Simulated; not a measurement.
# Ge3Cl: a trial structure relaxed

Aim: relax Ge3Cl from this start, anti-ReO3 type (Pm-3m, No. 221), and see where it ends.

Program: an electronic-structure code. Level of theory: DFT PBE, scalar-relativistic, plane waves, PAW. These are calculated values, not measurements.

### Step 1. Starting point

It takes space group Pm-3m (No. 221, cubic). Conventional cell: a = 4.641 Å, b = 4.641 Å, c = 4.641 Å, α = 90.00°, β = 90.00°, γ = 90.00°. Ge (site symmetry 4/mmm) has 2 Cl at 2.32 Å as nearest neighbours. Cl (site symmetry m-3m) has 6 Ge at 2.32 Å as nearest neighbours.

Structure file:

```
CELL_PARAMETERS angstrom
4.64078 0.00000 0.00000
0.00000 4.64078 0.00000
0.00000 0.00000 4.64078
ATOMIC_POSITIONS crystal
Ge 0.50000 0.00000 0.00000
Ge 0.00000 0.50000 0.00000
Ge 0.00000 0.00000 0.50000
Cl 0.00000 0.00000 0.00000
```

This is candidate A: anti-ReO3 type (Pm-3m, No. 221).

### Step 2. Quick check of gap, pressure and forces (candidate A)

input.yaml

```yaml
crystal:
  lattice:
    - [4.6407838224, 0.0, 0.0]
    - [0.0, 4.6407838224, 0.0]
    - [0.0, 0.0, 4.6407838224]
  atoms:
    - { symbol: Ge, position: [0.5, 0.0, 0.0] }
    - { symbol: Ge, position: [0.0, 0.5, 0.0] }
    - { symbol: Ge, position: [0.0, 0.0, 0.5] }
    - { symbol: Cl, position: [0.0, 0.0, 0.0] }
basis:
  ecutwfc: 420
kpoints:
  mp_grid: { grid: [4, 4, 4] }
hamiltonian:
  xc: pbe
scf:
  occupations: { method: gaussian, width: 0.1 }
  lower_state_search: "off"
output:
  forces: true
  stress: true
  eigenvalues: true
```

Run with:

```bash
$ dft run input.yaml --threads 1 --pin off --max-ram 2560MiB --backend cpu --events-out ev --progress --plain --runs-dir out
```

What it wrote (excerpt; [...] marks lines left out):

```text
[...]
SCF converged after 7 iterations
Free energy (F): -13958.697196 eV
[...]
E sigma→0 (E₀):  -13958.689072 eV
Entropy (-TS):   -0.016247 eV (-4.062 meV/atom)
Fermi energy:    7.026534 eV
[...]
--- Forces (eV/Å), atoms counted from 1 ---
  atom   1  Ge     0.00000000    -0.00000000    -0.00000000
  atom   2  Ge     0.00000000     0.00000000     0.00000000
  atom   3  Ge     0.00000000     0.00000000    -0.00000000
  atom   4  Cl    -0.00000000     0.00000000    -0.00000000
[...]
--- Stress (GPa, compression-positive) ---
       13.916358      -0.000000       0.000000
        0.000000      13.916358       0.000000
        0.000000       0.000000      13.916358
  P = ⅓ Tr σ = 13.9164 GPa (139.164 kbar)
--- Band table (eV; the first three rows and the last of 10) ---
[...]
```

It took 1.7 s on 1 thread of Arm Neoverse V2, shared host; peak memory 0.33 GiB.

From the probe: pressure 13.9 GPa, largest force 0.00 eV/Å, gap on this mesh none (metal). Stress or forces are large, so a loose relaxation on a coarse mesh comes first.

(Part 1 of 3 ends here.)
